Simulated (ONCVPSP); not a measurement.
# Pseudopotential generation for selenium: ONCV, PBE

Task: generate the file, and judge it by its errors in other configurations, its logarithmic derivatives, its ghosts and its cutoff.

The numbers are computed with ONCVPSP 4.0.1.1 (patched build) (PBE, scalar-relativistic, spin-unpolarised reference atom).

**1. Starting point**

Typed settings, in words:

| Item | Value |
| --- | --- |
| element | selenium (Se, Z = 34) |
| type | optimised norm-conserving Vanderbilt (ONCV) |
| frozen core | [Ne] |
| valence charge | 24 |
| reference configuration | 3s2 3p6 3d10 4s2 4p4 |
| partial waves | 3s+4s: rc 1.00 bohr, ncon 3, nbas 7, qcut 12 1/bohr, 2 projectors; 3p+4p: rc 1.15 bohr, ncon 4, nbas 9, qcut 13.3 1/bohr, 2 projectors; 3d: rc 1.10 bohr, ncon 5, nbas 9, qcut 17.1 1/bohr, 2 projectors, debl 2.5 Ha |
| local potential | polynomial inside 0.90 bohr (lpopt 2, dvloc0 -1 Ha) |
| core correction | not asked for |

The nodes and maxima of the atom's own shells, from an earlier all-electron run, set the scale for the radii.

All-electron outer shells of the reference configuration (PBE, scalar-relativistic, ld1.x):

```json
{"shell": "2s", "level (eV)": "-1607.20", "outermost node (bohr)": "0.06", "outermost maximum (bohr)": "0.17"}
{"shell": "2p", "level (eV)": "-1413.61", "outermost node (bohr)": "–", "outermost maximum (bohr)": "0.13"}
{"shell": "3s", "level (eV)": "-213.51", "outermost node (bohr)": "0.24", "outermost maximum (bohr)": "0.50"}
{"shell": "3p", "level (eV)": "-152.98", "outermost node (bohr)": "0.21", "outermost maximum (bohr)": "0.50"}
{"shell": "3d", "level (eV)": "-53.12", "outermost node (bohr)": "–", "outermost maximum (bohr)": "0.45"}
{"shell": "4s", "level (eV)": "-17.29", "outermost node (bohr)": "0.70", "outermost maximum (bohr)": "1.51"}
{"shell": "4p", "level (eV)": "-6.51", "outermost node (bohr)": "0.74", "outermost maximum (bohr)": "1.82"}
```

**2. The generation run**

Input file Se.dat:

```
# ATOM AND REFERENCE CONFIGURATION
# atsym  z   nc   nv     iexc    psfile
  Se 34.00    3    5        4      upf
#
#   n    l    f
    1    0    2.00
    2    0    2.00
    2    1    6.00
    3    0    2.00
    3    1    6.00
    3    2   10.00
    4    0    2.00
    4    1    4.00
#
# PSEUDOPOTENTIAL AND OPTIMIZATION
# lmax
    2
#
#   l,   rc,      ep,       ncon, nbas, qcut
    0    1.00    0.00    3    7   12.00
    1    1.15    0.00    4    9   13.30
    2    1.10    0.00    5    9   17.10
#
# LOCAL POTENTIAL
# lloc, lpopt,  rc(5),   dvloc0
    4    2    0.90   -1.00
#
# VANDERBILT-KLEINMAN-BYLANDER PROJECTORs
# l, nproj, debl
    0    2    1.10
    1    2    1.40
    2    2    2.50
#
# MODEL CORE CHARGE
# icmod, fcfact, rcfact
    0    0.00    0.00
#
# LOG DERIVATIVE ANALYSIS
# epsh1, epsh2, depsh
   -9.00    5.00    0.04
#
# OUTPUT GRID
# rlmax, drl
    6.00    0.01
#
# TEST CONFIGURATIONS
# ncnf
    4
# nvcnf
#   n    l    f
    5
    3    0    2.00
    3    1    6.00
    3    2   10.00
    4    0    2.00
    4    1    3.00
#
    5
    3    0    2.00
    3    1    6.00
    3    2   10.00
    4    0    2.00
    4    1    2.00
#
    5
    3    0    2.00
    3    1    6.00
    3    2   10.00
    4    0    2.00
    4    1    1.00
#
    5
    3    0    2.00
    3    1    6.00
    3    2    9.00
    4    0    2.00
    4    1    5.00
#
```

Run with:

```bash
$ oncvpsp.x < Se.dat > Se.out
```

The output, Se.out (without the consistency checks and plot data):

```text
ONCVPSP  (Optimized Norm-Conservinng Vanderbilt PSeudopotential)
scalar-relativistic version 4.0.1.1, modified

#   n    l    f        energy (Ha)
    1    0    2.00    -4.5955541E+02
    2    0    2.00    -5.9063462E+01
    2    1    6.00    -5.1949331E+01
    3    0    2.00    -7.8464607E+00
    3    1    6.00    -5.6219110E+00
    3    2   10.00    -1.9523039E+00
    4    0    2.00    -6.3530042E-01
    4    1    4.00    -2.3929200E-01

Reference configufation results
  iterations    24
  all-electron total energy (Ha)   -2.42996348D+03

Begin loop to  construct optimized pseudo wave functions
and semi-local pseudopoentials for all angular momenta

Calculating optimized projector #   1

 for l=   0

    Fraction of norm inside rc  0.961715
    Optimizing pswf for qcut=  12.00 a_B^-1,  ecut=  71.99 Ha
    Residual kinetic energy error=  3.02D-06 Ha

    Energy error per electron        Cutoff
         Ha          eV             Ha
         0.01000     0.27211       23.56
         0.00100     0.02721       47.95
         0.00010     0.00272       58.48
         0.00001     0.00027       66.68

Calculating optimized projector #   2

 for l=   0

    Fraction of norm inside rc  0.078481
    Optimizing pswf for qcut=  12.00 a_B^-1,  ecut=  71.99 Ha
    Residual kinetic energy error=  4.53D-06 Ha

    Energy error per electron        Cutoff
         Ha          eV             Ha
         0.01000     0.27211       17.93
         0.00100     0.02721       47.02
         0.00010     0.00272       59.39
         0.00001     0.00027       68.71

Calculating optimized projector #   1

 for l=   1

    Fraction of norm inside rc  0.976138
    Optimizing pswf for qcut=  13.29 a_B^-1,  ecut=  88.29 Ha
    Residual kinetic energy error=  2.43D-07 Ha

    Energy error per electron        Cutoff
         Ha          eV             Ha
         0.01000     0.27211       50.78
         0.00100     0.02721       61.86
         0.00010     0.00272       70.93
         0.00001     0.00027       78.35

Calculating optimized projector #   2

 for l=   1

    Fraction of norm inside rc  0.066056
    Optimizing pswf for qcut=  13.29 a_B^-1,  ecut=  88.29 Ha
    Residual kinetic energy error=  1.26D-07 Ha

    Energy error per electron        Cutoff
         Ha          eV             Ha
         0.01000     0.27211       39.71
         0.00100     0.02721       53.49
         0.00010     0.00272       65.12
         0.00001     0.00027       74.29

   Wellstate for l =  2  n =  4
     eigenvalue =   0.5477
     asymptotic potential =   1.0477
     half-point radius =  3.2040

Calculating optimized projector #   1

 for l=   2

    Fraction of norm inside rc  0.919538
    Optimizing pswf for qcut=  17.11 a_B^-1,  ecut= 146.43 Ha
    Residual kinetic energy error=  2.78D-07 Ha

    Energy error per electron        Cutoff
         Ha          eV             Ha
         0.01000     0.27211       94.82
         0.00100     0.02721      110.64
         0.00010     0.00272      123.51
         0.00001     0.00027      133.10

Calculating optimized projector #   2

 for l=   2

    Fraction of norm inside rc  0.042881
    Optimizing pswf for qcut=  17.11 a_B^-1,  ecut= 146.43 Ha
    Residual kinetic energy error=  2.42D-07 Ha

    Energy error per electron        Cutoff
         Ha          eV             Ha
         0.01000     0.27211       79.40
         0.00100     0.02721      100.26
         0.00010     0.00272      116.84
         0.00001     0.00027      129.76

Construct Vanderbilt / Kleinmman-Bylander projectors

B matrix Hermiticity error, ll=   0
   1   2    1.6760E-03

  Orthonormal projector coefficients  5.5565E+00 -2.0130E+00

B matrix Hermiticity error, ll=   1
   1   2    8.6910E-04

  Orthonormal projector coefficients -8.7786E+00 -1.7040E+00

B matrix Hermiticity error, ll=   2
   1   2    3.4963E-04

  Orthonormal projector coefficients -2.6731E+01 -7.5451E+00

Pseudoatom total energy -365.887023

Diagnostic tests using Vanderbilt-Kleinman-Bylander pseudopotentials
  1 or more projectors used as specified by nproj input data

   l    rcore       rmatch      e in        delta e   norm test  slope test

   0   1.0053869   1.0359126  -7.8464607   0.0000357   1.0004365   1.0004045
   0   1.0053869   1.0359126  -0.6353004   0.0000308   1.0000810   1.0000497

   1   1.1536837   1.1887121  -5.6219110  -0.0000164   1.0003764   1.0003547
   1   1.1536837   1.1887121  -0.2392920   0.0000152   1.0000595   1.0000511

   2   1.1063713   1.1399631  -1.9523039  -0.0000147   1.0002563   1.0002847
   2   1.1063713   1.1399631   0.5476960   0.0000436   1.0003839   1.0003839

 Testing for bound ghosts
   n   l    E NL Schr. Eq   E Basis Diag.   E Cutoff

   1   0       -7.846425       -7.846437    188.43
   2   0       -0.635270       -0.514433    188.43

   2   1       -5.621927       -5.621924    298.73
   3   1       -0.239277       -0.110398    298.73

   3   2       -1.952319       -1.952158    363.03

 Testing for highly-localized positive-energy ghosts
       l    <radius>/rc     E Basis Diag.   E Cutoff

Test configuration 0

   n   l     f        eae           eps        diff
   1   0  2.0000 -459.55540933
   2   0  2.0000  -59.06346228
   2   1  6.0000  -51.94933099
   3   0  2.0000   -7.84646070   -7.84642501    3.57D-05
   3   1  6.0000   -5.62191104   -5.62192746   -1.64D-05
   3   2 10.0000   -1.95230395   -1.95231869   -1.47D-05
   4   0  2.0000   -0.63530042   -0.63526959    3.08D-05
   4   1  4.0000   -0.23929200   -0.23927680    1.52D-05

    Total energies and differences
      AE_ref= -2.42996348D+03  AE_tst= -2.42996348D+03  dif=  0.00D+00
      PS_ref= -3.65887023D+02  PS_tst= -3.65887023D+02  dif=  2.33D-10
      PSP excitation error= -2.33D-10

Test configuration 1

   n   l     f        eae           eps        diff
   1   0  2.0000 -459.94626711
   2   0  2.0000  -59.45124352
   2   1  6.0000  -52.33751397
   3   0  2.0000   -8.23244357   -8.23257547   -1.32D-04
   3   1  6.0000   -6.00783338   -6.00783192    1.46D-06
   3   2 10.0000   -2.33760164   -2.33760147    1.73D-07
   4   0  2.0000   -0.98705246   -0.98702660    2.59D-05
   4   1  3.0000   -0.56618812   -0.56616293    2.52D-05

    Total energies and differences
      AE_ref= -2.42996348D+03  AE_tst= -2.42956493D+03  dif=  3.99D-01
      PS_ref= -3.65887023D+02  PS_tst= -3.65488432D+02  dif=  3.99D-01
      PSP excitation error= -4.20D-05

Test configuration 2

   n   l     f        eae           eps        diff
   1   0  2.0000 -460.40626776
   2   0  2.0000  -59.90500246
   2   1  6.0000  -52.79205652
   3   0  2.0000   -8.68249154   -8.68301925   -5.28D-04
   3   1  6.0000   -6.45771085   -6.45772666   -1.58D-05
   3   2 10.0000   -2.78616712   -2.78617025   -3.12D-06
   4   0  2.0000   -1.38307407   -1.38306968    4.39D-06
   4   1  2.0000   -0.93578866   -0.93575127    3.74D-05

    Total energies and differences
      AE_ref= -2.42996348D+03  AE_tst= -2.42881713D+03  dif=  1.15D+00
      PS_ref= -3.65887023D+02  PS_tst= -3.64740550D+02  dif=  1.15D+00
      PSP excitation error= -1.30D-04

Test configuration 3

   n   l     f        eae           eps        diff
   1   0  2.0000 -460.92534538
   2   0  2.0000  -60.41417354
   2   1  6.0000  -53.30244946
   3   0  2.0000   -9.18567668   -9.18687446   -1.20D-03
   3   1  6.0000   -6.96057891   -6.96066114   -8.22D-05
   3   2 10.0000   -3.28692252   -3.28695559   -3.31D-05
   4   0  2.0000   -1.81255605   -1.81259881   -4.28D-05
   4   1  1.0000   -1.33821102   -1.33816033    5.07D-05

    Total energies and differences
      AE_ref= -2.42996348D+03  AE_tst= -2.42768273D+03  dif=  2.28D+00
      PS_ref= -3.65887023D+02  PS_tst= -3.63606017D+02  dif=  2.28D+00
      PSP excitation error= -2.61D-04

Test configuration 4

   n   l     f        eae           eps        diff
   1   0  2.0000 -460.07037190
   2   0  2.0000  -59.63495537
   2   1  6.0000  -52.51654875
   3   0  2.0000   -8.29030656   -8.29315157   -2.85D-03
   3   1  6.0000   -6.05702329   -6.05189298    5.13D-03
   3   2  9.0000   -2.37552695   -2.35970639    1.58D-02
   4   0  2.0000   -0.71757610   -0.71792783   -3.52D-04
   4   1  5.0000   -0.28644494   -0.28637648    6.85D-05

    Total energies and differences
      AE_ref= -2.42996348D+03  AE_tst= -2.42806456D+03  dif=  1.90D+00
      PS_ref= -3.65887023D+02  PS_tst= -3.63994804D+02  dif=  1.89D+00
      PSP excitation error=  6.70D-03
```

It took 5.6 s on 1 thread of Neoverse-N1, shared host.

All-electron and pseudo partial waves u(r) = r·R(r), from the program's wave files:

| r (bohr) | 3p AE | 3p PS |
| --- | --- | --- |
| 0.057 | -0.5446 | 0.0477 |
| 0.115 | -0.7417 | 0.1853 |
| 0.172 | -0.3983 | 0.3879 |
| 0.230 | 0.1513 | 0.6316 |
| 0.288 | 0.6662 | 0.8787 |
| 0.345 | 1.0441 | 1.0936 |
| 0.402 | 1.2792 | 1.2576 |
| 0.460 | 1.3922 | 1.3591 |
| 0.518 | 1.4086 | 1.3920 |
| 0.575 | 1.3609 | 1.3649 |
| 0.632 | 1.2738 | 1.2917 |
| 0.690 | 1.1631 | 1.1857 |
| 0.747 | 1.0454 | 1.0656 |
| 0.805 | 0.9252 | 0.9394 |
| 0.862 | 0.8119 | 0.8201 |
| 0.920 | 0.7048 | 0.7085 |
| 0.977 | 0.6091 | 0.6103 |
| 1.035 | 0.5221 | 0.5222 |
| 1.092 | 0.4467 | 0.4465 |
| 1.150 | 0.3795 | 0.3794 |
| 1.208 | 0.3214 | 0.3213 |
| 1.265 | 0.2722 | 0.2721 |
| 1.322 | 0.2301 | 0.2300 |
| 1.380 | 0.1934 | 0.1933 |
| 1.438 | 0.1624 | 0.1623 |
| 1.495 | 0.1365 | 0.1364 |

**3. Transferability, from the output's test configurations**

Energies count from the reference configuration 3s2 3p6 3d10 4s2 4p4; the error is all-electron less pseudo.

| valence configuration | charge | ΔE all-electron (eV) | error AE − PS (meV) |
| --- | --- | --- | --- |
| 3s2 3p6 3d10 4s2 4p3 | +1 | 10.845 | -1.1 |
| 3s2 3p6 3d10 4s2 4p2 | +2 | 31.194 | -3.5 |
| 3s2 3p6 3d10 4s2 4p1 | +3 | 62.062 | -7.1 |
| 3s2 3p6 3d9 4s2 4p5 | 0 | 51.672 | +182 |

**4. Does it scatter like the atom?**

Taken from the files of the generation run. The phase is arctan(r·R′/R) of the radial function R, unwrapped, with energies in Ha. A pole is an energy at which the radial function vanishes at the test radius. The pseudo phase is shifted by a multiple of π to meet the all-electron one at the reference energy. Levels narrower than the energy grid can be missing from the poles. The last column is the largest difference on the grid between −0.5 and +0.5 Ha.

| channel | radius (bohr) | reference (Ha) | poles AE | poles PS | window around the reference with phases within 0.05 rad (Ha) | largest difference near zero (rad) |
| --- | --- | --- | --- | --- | --- | --- |
| s | 1.02 | -0.64 | -7.01 | -7.01 | the whole range | 0.000 |
| p | 1.17 | -0.24 | -5.22 | -5.22 | the whole range | 0.000 |
| d | 1.12 | -1.95 | -1.25 | -1.25 | the whole range | 0.000 |

Phases (rad) along the scan:

```csv
E (Ha),s AE,s PS,p AE,p PS
-8.96,-0.059,-0.059,1.234,1.234
-8.24,-1.095,-1.095,1.187,1.187
-7.52,-1.455,-1.455,1.103,1.103
-6.80,-1.604,-1.604,0.878,0.878
-6.08,-1.690,-1.691,-0.462,-0.462
-5.36,-1.753,-1.753,-1.513,-1.513
-4.64,-1.807,-1.807,-1.712,-1.712
-3.92,-1.859,-1.859,-1.809,-1.809
-3.20,-1.913,-1.914,-1.885,-1.885
-2.48,-1.976,-1.977,-1.964,-1.964
-1.76,-2.054,-2.054,-2.060,-2.060
-1.04,-2.154,-2.154,-2.194,-2.194
-0.32,-2.293,-2.293,-2.399,-2.399
0.40,-2.493,-2.493,-2.732,-2.732
1.12,-2.782,-2.783,-3.218,-3.218
1.84,-3.161,-3.162,-3.704,-3.704
2.56,-3.549,-3.552,-4.036,-4.035
3.28,-3.857,-3.861,-4.237,-4.237
4.00,-4.071,-4.075,-4.365,-4.364
4.72,-4.217,-4.221,-4.452,-4.451
```

**5. Convergence and ghost test**

Read off the output, the cutoffs (Ha) at which the residual kinetic energy of the hardest occupied pseudo-wave falls to 1 and 0.1 mHa per electron: 111 Ha and 124 Ha.

The program's own ghost test: no bound ghost flagged; no localised positive-energy state flagged.

Cutoff (Ha) at which the first wave of each channel reaches a given error (Ha per electron):

| error | s | p | d |
| --- | --- | --- | --- |
| 1.0e-02 | 23.6 | 50.8 | 94.8 |
| 3.2e-03 | 40.8 | 56.6 | 103.2 |
| 1.0e-03 | 48.0 | 61.9 | 110.6 |
| 3.2e-04 | 53.7 | 66.7 | 117.3 |
| 1.0e-04 | 58.5 | 70.9 | 123.5 |
| 3.2e-05 | 62.6 | 74.5 | 128.6 |
| 1.0e-05 | 66.7 | 78.4 | 133.1 |

**6. Summary of results**

| quantity | value |
| --- | --- |
| cutoffs for 1 and 0.1 mHa per electron, occupied waves | 111 Ha and 124 Ha |
| bound ghosts | none found |
| GHOST(+) flags | none at low energy |
| largest test error (AE − PS) | +182 meV, for 3s2 3p6 3d9 4s2 4p5 |
| largest phase difference near zero energy, channels read | 0.000 rad |

By total energies transferability is poor: the largest error is 182 meV on 51.7 eV, for 3s2 3p6 3d9 4s2 4p5. That test lies far up in energy; among those under 40 eV, nearer to bonding, the largest error is 3.5 meV. It counts as very hard, with 111 Ha needed at the looser tolerance. At the looser tolerance the 3d wave is the slowest; 3p needs 62 Ha. The program's ghost test flags no bound state. Near zero energy the phases of the channels with partial waves agree within 0.001 rad. These are tests on the free atom; a crystal test is still owed.
